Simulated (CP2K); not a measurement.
**C2H5FSi (SMILES F/C=C/[SiH3]): BLYP-D3(BJ)/DZVP-MOLOPT-SR-GTH (core potential)**

What is the vertical ionisation energy of C2H5FSi at BLYP-D3(BJ)/DZVP-MOLOPT-SR-GTH (core potential)? 

The results are computed with CP2K 2026.2.

2 further runs of the same task are left out: 2 set aside as unsound or not needed.

**1. The system as given**

The species is C2H5FSi (9 atoms), meant as a singlet with charge 0. SMILES: `F/C=C/[SiH3]`. Geometry: relaxed at PBE0-D4/def2-TZVP.

Bond lengths: F1–C2 1.336 Å, C2–C3 1.322 Å, C3–Si4 1.852 Å, C2–H5 1.086 Å, C3–H6 1.087 Å, Si4–H7 1.487 Å, Si4–H8 1.487 Å, Si4–H9 1.487 Å. Some angles: F1–C2–C3 122.8°, C2–C3–Si4 121.1°, F1–C2–H5 111.4°, C3–C2–H5 125.9°, C2–C3–H6 117.6°, Si4–C3–H6 121.3°, C3–Si4–H7 110.8°, C3–Si4–H8 110.8°, C3–Si4–H9 108.6°, H7–Si4–H8 107.9°.

**2. A single-point energy at BLYP-D3(BJ)/DZVP-MOLOPT-SR-GTH (core potential)**

molecule.xyz

```xyz
9

F     -1.259900     2.360900     0.506400
C     -0.578300     1.355000    -0.048000
C     -0.336700     0.219900     0.584900
Si     0.614100    -1.145000    -0.228900
H     -0.264200     1.599600    -1.058100
H     -0.716100     0.118100     1.598600
H      1.843700    -1.465600     0.542800
H     -0.206700    -2.381600    -0.316300
H      0.992500    -0.707600    -1.598500
```

molecule.inp

```
&FORCE_EVAL
   METHOD Quickstep
   &DFT
      BASIS_SET_FILE_NAME BASIS_MOLOPT
      POTENTIAL_FILE_NAME GTH_POTENTIALS
      &QS
         METHOD GPW
         EPS_DEFAULT 1.0E-10
      &END QS
      &MGRID
         CUTOFF 400
         REL_CUTOFF 50
         NGRIDS 4
      &END MGRID
      &POISSON
         PERIODIC NONE
         POISSON_SOLVER MULTIPOLE
      &END POISSON
      &SCF
         SCF_GUESS ATOMIC
         EPS_SCF 1.0E-06
         MAX_SCF 50
         &OT
            MINIMIZER CG
            PRECONDITIONER FULL_ALL
         &END OT
         &OUTER_SCF
            EPS_SCF 1.0E-06
            MAX_SCF 5
         &END OUTER_SCF
      &END SCF
      &XC
         &XC_FUNCTIONAL BLYP
         &END XC_FUNCTIONAL
         &VDW_POTENTIAL
            POTENTIAL_TYPE PAIR_POTENTIAL
            &PAIR_POTENTIAL
               TYPE DFTD3(BJ)
               PARAMETER_FILE_NAME dftd3.dat
               REFERENCE_FUNCTIONAL BLYP
               R_CUTOFF 15
            &END PAIR_POTENTIAL
         &END VDW_POTENTIAL
      &END XC
      &PRINT
         &MOMENTS
            PERIODIC F
            REFERENCE COM
            MAX_MOMENT 1
         &END MOMENTS
         &MO_CUBES
            NLUMO 3
            NHOMO -1
            WRITE_CUBE F
         &END MO_CUBES
         &HIRSHFELD OFF
         &END HIRSHFELD
      &END PRINT
   &END DFT
   &SUBSYS
      &CELL
         ABC 10.1 11.7 10.2
         PERIODIC NONE
      &END CELL
      &TOPOLOGY
         COORD_FILE_NAME molecule.xyz
         COORD_FILE_FORMAT XYZ
         &CENTER_COORDINATES
         &END CENTER_COORDINATES
      &END TOPOLOGY
      &KIND F
         BASIS_SET DZVP-MOLOPT-SR-GTH-q7
         POTENTIAL GTH-BLYP-q7
      &END KIND
      &KIND C
         BASIS_SET DZVP-MOLOPT-SR-GTH-q4
         POTENTIAL GTH-BLYP-q4
      &END KIND
      &KIND Si
         BASIS_SET DZVP-MOLOPT-SR-GTH-q4
         POTENTIAL GTH-BLYP-q4
      &END KIND
      &KIND H
         BASIS_SET DZVP-MOLOPT-SR-GTH-q1
         POTENTIAL GTH-BLYP-q1
      &END KIND
   &END SUBSYS
&END FORCE_EVAL
&GLOBAL
   PROJECT molecule
   RUN_TYPE ENERGY
   PRINT_LEVEL MEDIUM
&END GLOBAL
```

On the command line:

```sh
$ OMP_NUM_THREADS=1 cp2k.psmp -i molecule.inp -o molecule.out
```

The log of the run:

```text
CP2K| version string:                                       CP2K version 2026.2
[...]
 GLOBAL| Method name                                                        CP2K
[...]
 GLOBAL| Run type                                                         ENERGY
[...]
 DFT| Spin restricted Kohn-Sham (RKS) calculation                            RKS
 DFT| Multiplicity                                                             1
[...]
 DFT| Charge                                                                   0
[...]
 FUNCTIONAL| BECKE88:
 FUNCTIONAL| LYP:
[...]
 QS| Method:                                                                 GPW
[...]
 QS| Density cutoff [a.u.]:                                                200.0
[...]
 QS| Relative density cutoff [a.u.]:                                        25.0
[...]
                             - Atoms:                                          9
[...]
                             - Spherical basis functions:                     77
[...]
 Number of electrons:                                                         24
[...]
     1 OT CG       0.15E+00    0.9     0.15022335       -40.5278344674 -4.05E+01
[...]
    29 OT CG       0.91E-01    1.1     0.00000075       -42.4048125067 -5.53E-11
  *** SCF run converged in    29 steps ***
[...]
  Overlap energy of the core charge distribution:               0.00000181899424
  Self energy of the core charge distribution:               -108.65242520191774
  Core Hamiltonian energy:                                     31.26844874166244
  Hartree energy:                                              46.02308978672382
  Exchange-correlation energy:                                -11.03097210838182
  Dispersion energy:                                           -0.01295554374343
  Total energy:                                               -42.40481250666249
[...]
                     Mulliken Population Analysis
 #  Atom  Element  Kind  Atomic population                           Net charge
       1     F        1          7.172499                             -0.172499
       2     C        2          3.853359                              0.146641
       3     C        2          4.175620                             -0.175620
       4     Si       3          4.005092                             -0.005092
       5     H        4          0.946855                              0.053145
       6     H        4          0.942826                              0.057174
       7     H        4          0.966836                              0.033164
       8     H        4          0.966892                              0.033108
       9     H        4          0.970020                              0.029980
 # Total charge                             24.000000                  0.000000
[...]
  Dipole moment [Debye]
    X=  0.3875680E+00 Y= -0.4927227E+00 Z= -0.3815517E+00  Total=      0.7338708
[...]
 HOMO - LUMO gap [eV] :    5.410718
 ENERGY| Total FORCE_EVAL ( QS ) energy [hartree]            -42.404812506662488
[...]
```

It took 46 s on 1 thread of Arm Neoverse V2, shared host; peak memory 0.93 GiB.

**3. The doublet cation at the same level**

run.inp

```
&GLOBAL
  PROJECT_NAME run
  RUN_TYPE ENERGY
  PRINT_LEVEL MEDIUM
&END GLOBAL
&FORCE_EVAL
  METHOD QS
  &DFT
    BASIS_SET_FILE_NAME BASIS_MOLOPT
    POTENTIAL_FILE_NAME GTH_POTENTIALS
    CHARGE 1
    MULTIPLICITY 2
    UKS T
    # Quickstep
    &QS
      METHOD GPW
      EPS_DEFAULT 1.0E-10
    &END QS
    &MGRID
      CUTOFF 400
      REL_CUTOFF 50
      NGRIDS 4
    &END MGRID
    &POISSON
      PERIODIC NONE
      POISSON_SOLVER MULTIPOLE
    &END POISSON
    # self-consistent field
    &SCF
      SCF_GUESS ATOMIC
      EPS_SCF 1.0E-05
      MAX_SCF 40
      &OT ON
        MINIMIZER DIIS
        PRECONDITIONER FULL_ALL
      &END OT
      &OUTER_SCF
        EPS_SCF 1.0E-05
        MAX_SCF 2
      &END OUTER_SCF
    &END SCF
    &XC
      &XC_FUNCTIONAL BLYP
      &END XC_FUNCTIONAL
      &VDW_POTENTIAL
        POTENTIAL_TYPE PAIR_POTENTIAL
        &PAIR_POTENTIAL
          TYPE DFTD3(BJ)
          PARAMETER_FILE_NAME dftd3.dat
          REFERENCE_FUNCTIONAL BLYP
          R_CUTOFF 15
        &END PAIR_POTENTIAL
      &END VDW_POTENTIAL
    &END XC
    # extra output
    &PRINT
      &MOMENTS
        PERIODIC F
        REFERENCE COM
        MAX_MOMENT 1
      &END MOMENTS
      &MO_CUBES
        NLUMO 2
        NHOMO -1
        WRITE_CUBE F
      &END MO_CUBES
      &HIRSHFELD OFF
      &END HIRSHFELD
    &END PRINT
  &END DFT
  &SUBSYS
    # vacuum box
    &CELL
      ABC [angstrom] 10.1 11.7 10.2
      PERIODIC NONE
    &END CELL
    &COORD
      F     -1.259900     2.360900     0.506400
      C     -0.578300     1.355000    -0.048000
      C     -0.336700     0.219900     0.584900
      Si     0.614100    -1.145000    -0.228900
      H     -0.264200     1.599600    -1.058100
      H     -0.716100     0.118100     1.598600
      H      1.843700    -1.465600     0.542800
      H     -0.206700    -2.381600    -0.316300
      H      0.992500    -0.707600    -1.598500
    &END COORD
    &TOPOLOGY
      &CENTER_COORDINATES
      &END CENTER_COORDINATES
    &END TOPOLOGY
    &KIND F
      BASIS_SET DZVP-MOLOPT-SR-GTH-q7
      POTENTIAL GTH-BLYP-q7
    &END KIND
    &KIND C
      BASIS_SET DZVP-MOLOPT-SR-GTH-q4
      POTENTIAL GTH-BLYP-q4
    &END KIND
    &KIND Si
      BASIS_SET DZVP-MOLOPT-SR-GTH-q4
      POTENTIAL GTH-BLYP-q4
    &END KIND
    &KIND H
      BASIS_SET DZVP-MOLOPT-SR-GTH-q1
      POTENTIAL GTH-BLYP-q1
    &END KIND
  &END SUBSYS
&END FORCE_EVAL
```

On the command line:

```sh
$ OMP_NUM_THREADS=1 cp2k.psmp -i run.inp > run.out 2>&1
```

The log of the run, shortened:

```text
CP2K| version string:                                       CP2K version 2026.2
[...]
 GLOBAL| Method name                                                        CP2K
[...]
 GLOBAL| Run type                                                         ENERGY
[...]
 DFT| Spin unrestricted (spin-polarized) Kohn-Sham calculation               UKS
 DFT| Multiplicity                                                             2
[...]
 DFT| Charge                                                                   1
[...]
 FUNCTIONAL| BECKE88:
 FUNCTIONAL| LYP:
[...]
 QS| Method:                                                                 GPW
[...]
 QS| Density cutoff [a.u.]:                                                200.0
[...]
 QS| Relative density cutoff [a.u.]:                                        25.0
[...]
                             - Atoms:                                          9
[...]
                             - Spherical basis functions:                     77
[...]
 Number of electrons:                                                         12
[...]
     1 OT DIIS     0.15E+00    1.9     0.09599627       -40.0044356083 -4.00E+01
[...]
     4 OT DIIS     0.15E+00    2.1     0.00000705       -42.0514341796 -1.11E-07
  *** SCF run converged in     4 steps ***
[...]
  Overlap energy of the core charge distribution:               0.00000181899424
  Self energy of the core charge distribution:               -108.65242520191774
  Core Hamiltonian energy:                                     30.85011683461972
  Hartree energy:                                              46.45230192064126
  Exchange-correlation energy:                                -10.68847400823585
  Dispersion energy:                                           -0.01295554374343
  Total energy:                                               -42.05143417964180
[...]
                     Mulliken Population Analysis
 #  Atom  Element  Kind  Atomic population (alpha,beta) Net charge  Spin moment
       1     F        1         3.560155     3.439762     0.000083     0.120393
       2     C        2         1.988524     1.695993     0.315483     0.292532
       3     C        2         2.197413     1.809647    -0.007060     0.387767
[...]
  Dipole moment [Debye]
    X=  0.9005381E+00 Y= -0.1679640E+01 Z= -0.3324755E+00  Total=      1.9346056
[...]
 HOMO - LUMO gap [eV] :    1.006944
 ENERGY| Total FORCE_EVAL ( QS ) energy [hartree]            -42.051434179641795
[...]
```

Run time: 97 s. Hardware: 1 thread of Arm Neoverse V2, shared host; peak memory 1.2 GiB.

**4. Outcome**

At BLYP-D3(BJ)/DZVP-MOLOPT-SR-GTH (core potential):

| quantity | value |
| --- | --- |
| singlet C2H5FSi: total energy | -42.40481 Eh |
| singlet C2H5FSi: dipole moment | 0.73 D |
| singlet C2H5FSi: HOMO energy | -6.34 eV |
| singlet C2H5FSi: LUMO energy | -0.93 eV |
| singlet C2H5FSi: HOMO–LUMO gap | 5.41 eV |
| singlet C2H5FSi: dispersion energy | -34.01 kJ/mol |
| doublet cation: total energy | -42.05143 Eh |
| doublet cation: HOMO energy (highest over α and β) | -13.79 eV |
| doublet cation: LUMO energy (lowest over α and β) | -12.80 eV |
| doublet cation: dispersion energy | -34.01 kJ/mol |
| doublet cation: ⟨S²⟩ | 0.753 |
| vertical ionisation energy (to the doublet cation) | 9.616 eV |

The vertical ionisation energy comes to 9.62 eV (928 kJ/mol). −ε(HOMO) before ionisation, 6.34 eV, is 3.27 eV below this ionisation energy.
